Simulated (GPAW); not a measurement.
# FeSi2 (Linzhiite) (P4/mmm) in GPAW: reference runs

How does FeSi2 (Linzhiite) come out in PBEsol? The cell is run as given and disturbed.

Program: GPAW 26.7.0. These are calculated values, not measurements. Logs are shortened: lines on timing, memory, paths and dates and some standing lists are left out, and cuts for length are marked. The log counts tension as positive stress, the text compression.

**1. The crystal as given**

It takes space group P4/mmm (No. 123, tetragonal). Conventional cell: a = 2.684 Å, b = 2.684 Å, c = 5.128 Å, α = 90.00°, β = 90.00°, γ = 90.00°. Around Fe (site symmetry 4/mmm) lie 8 Si at 2.35 Å and 4 Fe at 2.68 Å. Si (site symmetry 4mm) has 4 Fe at 2.35 Å and 5 Si at 2.36 to 2.68 Å as nearest neighbours.

**2. Single point, PBEsol, collinear spin, ferromagnetic start**

run.py

```python
from ase import Atoms
from ase.dft.bandgap import bandgap
from ase.io import write
from ase.units import GPa
from gpaw import GPAW, PW, setup_paths

setup_paths.insert(0, '.')

atoms = Atoms(['Fe', 'Si', 'Si'],
              cell=[[2.684, 0.0, 0.0],
                    [0.0, 2.684, 0.0],
                    [0.0, 0.0, 5.128]],
              scaled_positions=[[0.0, 0.0, 0.0],
                                [0.5, 0.5, 0.73],
                                [0.5, 0.5, 0.27]],
              pbc=True)
atoms.set_initial_magnetic_moments([3.0, 0.0, 0.0])

calc = GPAW(mode=PW(600),
            xc='PBEsol',
            kpts={'size': (10, 10, 5), 'gamma': True},
            occupations={'name': 'fermi-dirac', 'width': 0.05},
            nbands=19,
            convergence={'density': 1e-05, 'energy': 1e-05},
            maxiter=150,
            txt='gpaw.txt')
atoms.calc = calc
energy = atoms.get_potential_energy()
forces = atoms.get_forces()
stress = atoms.get_stress()
calc.write('gs.gpw')
write('result.traj', atoms)
print(f'Energy: {energy:.6f} eV')
print('Forces (eV/A):')
print(forces.round(4))
print('Stress (GPa):', (stress / GPa).round(3))
print('Moments:', calc.get_magnetic_moments().round(3))
print('Fermi level:', round(calc.get_fermi_level(), 4), 'eV')
print(f'Gap: {bandgap(calc)[0]:.4f} eV, direct: {bandgap(calc, direct=True)[0]:.4f} eV')
```

Potentials or basis: PAW data sets generated in the run's folder for this functional, pw.

Run with:

```console
gpaw-setup -f PBEsol Fe Si
OMP_NUM_THREADS=1 python run.py
```

gpaw.txt:

```text
__  _  _
 | _ |_)|_||  |
 |__||  | ||/\| - 26.7.0

Input parameters:
  mode=PW(ecut=600.0),
  convergence={'density': 1e-05, 'energy': 1e-05},
  kpts=MonkhorstPack(size=(10, 10, 5), gamma=True),
  maxiter=150,
  nbands=19,
  occupations=Occupations(name='fermi-dirac', width=0.05),
  xc=XC(name='PBEsol')

Diagonalizing LCAO Hamiltonian
Converting LCAO to pw mode
   .------.
  /|      |
 * |      |
 | | Si   |
 | |      |
 | | Si   |
 | .------.
 |/      /
 Fe-----*

Atoms  # Å, Bohr magnetons
|   | symbol |        x |        y |        z |    initial magnetic moments |
|---|--------|----------|----------|----------|-----------------------------|
| 0 |     Fe | 0.000000 | 0.000000 | 0.000000 | ( 0.0000,  0.0000,  3.0000) |
| 1 |     Si | 1.342000 | 1.342000 | 3.743440 | ( 0.0000,  0.0000,  0.0000) |
| 2 |     Si | 1.342000 | 1.342000 | 1.384560 | ( 0.0000,  0.0000,  0.0000) |

Unit cell  # Å
| periodic |        x |        y |        z |  lengths |    angles |
|----------|----------|----------|----------|----------|-----------|
|      yes | 2.684000 | 0.000000 | 0.000000 | 2.684000 | 90.000000 |
|      yes | 0.000000 | 2.684000 | 0.000000 | 2.684000 | 90.000000 |
|      yes | 0.000000 | 0.000000 | 5.128000 | 5.128000 | 90.000000 |

Number of symmetries: 16
Symmetry operations  # r_c * U_cc + t_c -> r_c
|    | kind |            matrix            |
|----|------|------------------------------|
|  0 |  E   |  1, 0, 0,  0, 1, 0,  0, 0, 1 |
|  1 |  σ   |  1, 0, 0,  0, 1, 0,  0, 0,-1 |
|  2 |  σ   |  1, 0, 0,  0,-1, 0,  0, 0, 1 |
|  3 |  C2  |  1, 0, 0,  0,-1, 0,  0, 0,-1 |
|  4 |  σ   |  0, 1, 0,  1, 0, 0,  0, 0, 1 |
|  5 |  C2  |  0, 1, 0,  1, 0, 0,  0, 0,-1 |
|  6 |  C4  |  0, 1, 0, -1, 0, 0,  0, 0, 1 |
|  7 |  S4  |  0, 1, 0, -1, 0, 0,  0, 0,-1 |
|  8 |  C4  |  0,-1, 0,  1, 0, 0,  0, 0, 1 |
|  9 |  S4  |  0,-1, 0,  1, 0, 0,  0, 0,-1 |
| 10 |  σ   |  0,-1, 0, -1, 0, 0,  0, 0, 1 |
| 11 |  C2  |  0,-1, 0, -1, 0, 0,  0, 0,-1 |
| 12 |  σ   | -1, 0, 0,  0, 1, 0,  0, 0, 1 |
| 13 |  C2  | -1, 0, 0,  0, 1, 0,  0, 0,-1 |
| 14 |  C2  | -1, 0, 0,  0,-1, 0,  0, 0, 1 |
| 15 |  i   | -1, 0, 0,  0,-1, 0,  0, 0,-1 |

BZ-sampling:
  Number of BZ points: 500
  Number of IBZ points: 63

  Monkhorst-Pack size: [10, 10, 5]
  Monkhorst-Pack shift: [0.05, 0.05, 0.0]

K-points  # in reciprocal-cell coordinates
|     |                                coordinates |     weight |
|-----|--------------------------------------------|------------|
|   0 | (  0.00000000,   0.00000000,   0.00000000) | 0.00200000 |
|   1 | (  0.00000000,   0.00000000,   0.20000000) | 0.00400000 |
|   2 | (  0.00000000,   0.00000000,   0.40000000) | 0.00400000 |
|   3 | (  0.10000000,   0.00000000,   0.00000000) | 0.00800000 |
|   4 | (  0.10000000,   0.00000000,   0.20000000) | 0.01600000 |
|   5 | (  0.10000000,   0.00000000,   0.40000000) | 0.01600000 |
|   6 | (  0.10000000,   0.10000000,   0.00000000) | 0.00800000 |
|   7 | (  0.10000000,   0.10000000,   0.20000000) | 0.01600000 |
|   8 | (  0.10000000,   0.10000000,   0.40000000) | 0.01600000 |
|   9 | (  0.20000000,   0.00000000,   0.00000000) | 0.00800000 |
| ... |                                            |            |
|  62 | (  0.50000000,   0.50000000,   0.40000000) | 0.00400000 |

Plane wave coefficients: 1255
Cutoff: 600.0 eV

Spin-components: 2 (collinear spins)
Bands:           19
Projectors:      16
Spin-degeneracy: 1
Datatype:        complex128

Parallelization:
  kpt:    1
  domain: 1
  band:   1

Density:
  Valence electrons: 16.0
  Components: 2
  Grid points: [16 16 30]
  Charge: 0.0  # |e|

Potential:
  Grid points: [16 16 30]

species:
  Fe:
    name:    Iron
    Z:       26.0
    valence: 8
    core:    18
    charge:  0.0  # [|e|]
    compensation charges:
      type: gauss
      rc: 0.33  # [Å]
      lmax: 2
    cutoffs:
      filter: 2.06  # [Å]
      core: 2.67  # [Å]
    projectors
    | kind |    occ | energy [eV] | rcut [Å] |
    |------|--------|-------------|----------|
    |   4s |  2.000 |      -5.310 |    1.164 |
    |   4p |  0.000 |      -1.300 |    1.058 |
    |   3d |  6.000 |      -7.529 |    1.058 |
    |    s |        |      21.902 |    1.164 |
    |    p |        |      25.911 |    1.058 |
    |    d |        |      19.682 |    1.058 |

    Using partial waves for Fe as LCAO basis

  Si:
    name:    Silicon
    Z:       14.0
    valence: 4
    core:    10
    charge:  0.0  # [|e|]
    compensation charges:
      type: gauss
      rc: 0.33  # [Å]
      lmax: 2
    cutoffs:
      filter: 1.86  # [Å]
      core: 2.06  # [Å]
    projectors
    | kind |    occ | energy [eV] | rcut [Å] |
    |------|--------|-------------|----------|
    |   3s |  2.000 |     -10.768 |    1.058 |
    |   3p |  2.000 |      -4.057 |    1.058 |
    |    s |        |      16.444 |    1.058 |
    |    p |        |      23.155 |    1.058 |
    |    d |        |       0.000 |    1.058 |

    Using partial waves for Si as LCAO basis

Reference energy: -50330.543021  # eV

eigensolver:
  PPCG
  Converge bands: occupied
  niter=2

density mixing:
  MSR1-Mixer
  Pratt-step length: 0.05
  Maximum mixing coefficient: 0.75
  Old densities: 10
  SVD Regularization: 0.005
  Good broyden scale: 1.0
  Trust region scale: 1.0
  Backstep threshold: 4.0
  History deletion threshold: 6.0
  Fourier metric: weight=20.0, sigma=0.015

occupation numbers:
  Fermi-Dirac:
    width: 0.0500  # eV

poisson solver:
  ecut: 4800.0  # eV

xc functional:
  name: PBEsol with 2 nearest neighbor stencil

convergence criteria:
- Maximum integral of absolute [dens]ity change: 1e-05 electrons / valence electron
- Maximum [total energy] change in last 3 cyles: 1e-05 eV / valence electron
- Maximum integral of absolute [eigenst]ate change: 4e-08 eV^2 / valence electron
maximum number of iterations: 150

SCF iterations
|iter     | |      energy | eigst |  dens |  magmom |
|---------|-|-------------|-------|-------|---------|
|iter:   1| |  -22.527016 | +0.61 |       |  +3.0066|
|iter:   2| |  -22.098439 | -1.55 | -0.59 |  +2.9093|
|iter:   3| |  -22.008737 | -2.15 | -0.68 |  +2.3891|
|iter:   4| |  -22.307892 | -2.21 | -0.87 |  +1.4799|
|iter:   5| |  -22.551769 | -2.24 | -1.13 |  +0.4093|
|iter:   6| |  -22.599401 | -2.96 | -1.28 |  +0.2381|
|iter:   7| |  -22.612961 | -3.09 | -1.63 |  +0.0363|
|iter:   8| |  -22.614562 | -4.42 | -2.08 |  +0.1097|
|iter:   9| |  -22.614953 | -4.53 | -2.53 |  +0.0968|
|iter:  10| |  -22.614980 | -5.72 | -2.95 |  +0.0893|
|iter:  11| |  -22.614992c| -5.00 | -3.06 |  +0.0734|
|iter:  12| |  -22.614957c| -5.33 | -3.06 |  +0.0519|
|iter:  13| |  -22.614933c| -5.76 | -3.45 |  +0.0378|
|iter:  14| |  -22.614912c| -5.90 | -3.69 |  +0.0254|
|iter:  15| |  -22.614898c| -5.94 | -3.94 |  +0.0148|
|iter:  16| |  -22.614892c| -6.28 | -4.14 |  +0.0072|
|iter:  17| |  -22.614891c| -6.68 | -4.47 |  +0.0026|
|iter:  18| |  -22.614891c| -7.28 | -4.81 |  +0.0004|
|iter:  19| |  -22.614891c| -7.95c| -5.38c|  -0.0002|

Converged in 19 steps
Energy contributions relative to reference atoms: (reference = -50330.543021)

Energy contributions:
  Kinetic:          21.826748
  Coulomb:         -15.709372
  Zero:              0.058364
  External:          0.000000
  Xc:              -28.785674
  Entropy:          -0.009914
  Spinorbit:         0.000000
  ----------------------------
  Free energy:     -22.619848
  Extrapolated:    -22.614891

dipole moment: (-6.551850, -6.551850, -12.517842)  # |e|*Ang

Total magnetic moment: (0.000000, 0.000000, -0.000217)

Local magnetic moments
|        x |        y |         z |
|----------|----------|-----------|
| 0.000000 | 0.000000 | -0.000225 |  # Fe   0
| 0.000000 | 0.000000 |  0.000004 |  # Si   1
| 0.000000 | 0.000000 |  0.000004 |  # Si   2

Fermi level: 10.682
Eigenvalues  # (at kpt = [0.000, 0.000, 0.000])
| band index |      eig [eV] | occ [0-1] |      eig [eV] | occ [0-1] |
|------------|---------------|-----------|---------------|-----------|
|          0 |        -3.320 |     1.000 |        -3.320 |     1.000 |
|          1 |         1.427 |     1.000 |         1.427 |     1.000 |
|          2 |         2.673 |     1.000 |         2.673 |     1.000 |
|          3 |         7.059 |     1.000 |         7.058 |     1.000 |
|          4 |         9.019 |     1.000 |         9.019 |     1.000 |
|          5 |         9.170 |     1.000 |         9.170 |     1.000 |
[... 8 lines left out ...]
|         14 |        20.281 |     0.000 |        20.281 |     0.000 |
|         15 |        20.281 |     0.000 |        20.281 |     0.000 |
|        ... |               |           |               |           |
|         18 |        24.632 |     0.000 |        24.632 |     0.000 |

No gap
No difference between direct/indirect transitions

Forces  # eV/Ang
|       x |       y |        z |
|---------|---------|----------|
| 0.00000 | 0.00000 |  0.00000 |  # Fe   0
| 0.00000 | 0.00000 | -0.40009 |  # Si   1
| 0.00000 | 0.00000 |  0.40009 |  # Si   2

Stress tensor  # eV/Ang^3
|         x |         y |        z |
|-----------|-----------|----------|
| -0.007939 |  0.000000 | 0.000000 |
|  0.000000 | -0.007939 | 0.000000 |
|  0.000000 |  0.000000 | 0.004031 |

# Writing to gs.gpw (mode='')
```

It took 76 s on 1 thread of Arm Neoverse V2, shared host; peak memory 0.2 GiB.

Results:

```yaml
Free_energy: -22.6198 eV
Pressure: 0.6 GPa
Largest_force: 0.400 eV/Å
Band_gap_on_the_k_mesh: none (metal or under the smearing width)
Net_moment: 0.00 μB per cell
```

Forces in eV/Å, atoms in the order of the input:
```
Fe   0.000  0.000  0.000
Si   0.000  0.000 -0.400
Si   0.000  0.000  0.400
```

Levels at points of the mesh, in eV from the Fermi level:
Spin up:
```tsv
k point	band 5	band 6	band 7	band 8	band 9	band 10	band 11	band 12
(0.00, 0.00, 0.00)	-1.66	-1.51	-1.51	-0.63	4.56	4.56	6.44	7.18
(0.50, 0.00, 0.00)	-3.87	-3.20	-2.09	-1.09	0.11	1.46	2.29	7.92
(0.50, 0.50, 0.00)	-4.49	-3.19	-2.27	0.16	0.41	2.60	2.96	2.96
```
Spin down:
| k point | band 5 | band 6 | band 7 | band 8 | band 9 | band 10 | band 11 | band 12 |
| --- | --- | --- | --- | --- | --- | --- | --- | --- |
| (0.00, 0.00, 0.00) | -1.66 | -1.51 | -1.51 | -0.63 | 4.56 | 4.56 | 6.44 | 7.18 |
| (0.50, 0.00, 0.00) | -3.87 | -3.20 | -2.09 | -1.09 | 0.11 | 1.46 | 2.29 | 7.92 |
| (0.50, 0.50, 0.00) | -4.49 | -3.19 | -2.27 | 0.16 | 0.41 | 2.60 | 2.96 | 2.96 |

Caveat: the starting moments collapsed, and a magnetic state may lie lower.

**3. Single point, PBEsol, collinear spin, ferromagnetic start (atoms moved at random, drawn with an rms of 0.05 Å)**

run.py: that of step 2 with these lines changed.

```diff
@@ -12,5 +12,5 @@
                     [0.0, 0.0, 5.128]],
-              scaled_positions=[[0.0, 0.0, 0.0],
-                                [0.5, 0.5, 0.73],
-                                [0.5, 0.5, 0.27]],
+              scaled_positions=[[-0.016563, -0.009349, -0.004149],
+                                [0.514568, 0.50864, 0.733364],
+                                [0.489497, 0.489768, 0.267663]],
               pbc=True)
```

Potentials or basis: PAW data sets generated in the run's folder for this functional, pw.

Run with:

```console
gpaw-setup -f PBEsol Fe Si
OMP_NUM_THREADS=1 python run.py
```

Wall time 4.7 min (1 thread of Arm Neoverse V2, shared host); peak memory 0.42 GiB.

The run converged. Its results:

```yaml
Free_energy: -22.5697 eV
Pressure: 1.8 GPa
Largest_force: 1.257 eV/Å
Band_gap_on_the_k_mesh: none (metal or under the smearing width)
Net_moment: 0.00 μB per cell
```

Forces in eV/Å, atoms in the order of the input:
```
Fe   0.517  0.252  0.434
Si  -0.491 -0.297 -1.118
Si  -0.026  0.045  0.685
```

Stress tensor (GPa, compression positive):
```
2.62 0.39 1.87
0.39 2.74 1.37
1.87 1.37 0.07
```

Levels at points of the mesh, in eV from the Fermi level:
Spin up:
| k point | band 5 | band 6 | band 7 | band 8 | band 9 | band 10 | band 11 | band 12 |
| --- | --- | --- | --- | --- | --- | --- | --- | --- |
| (0.00, 0.00, 0.00) | -1.68 | -1.56 | -1.53 | -0.68 | 4.56 | 4.58 | 6.43 | 7.24 |
| (0.00, 0.50, 0.00) | -3.89 | -3.23 | -2.17 | -1.12 | 0.11 | 1.45 | 2.30 | 7.92 |
| (0.50, 0.00, 0.00) | -3.89 | -3.23 | -2.17 | -1.13 | 0.11 | 1.45 | 2.31 | 7.94 |
| (0.50, 0.50, 0.00) | -4.49 | -3.05 | -2.27 | 0.12 | 0.41 | 2.59 | 2.98 | 3.00 |
Spin down:
```csv
k point,band 6,band 7,band 8,band 9,band 10,band 11
"(0.00, 0.00, 0.00)",-1.56,-1.53,-0.68,4.56,4.58,6.43
"(0.00, 0.50, 0.00)",-3.23,-2.17,-1.12,0.11,1.45,2.30
"(0.50, 0.00, 0.00)",-3.23,-2.17,-1.13,0.11,1.45,2.31
"(0.50, 0.50, 0.00)",-3.05,-2.27,0.12,0.41,2.59,2.98
```

Caveat: the starting moments collapsed, and a magnetic state may lie lower.
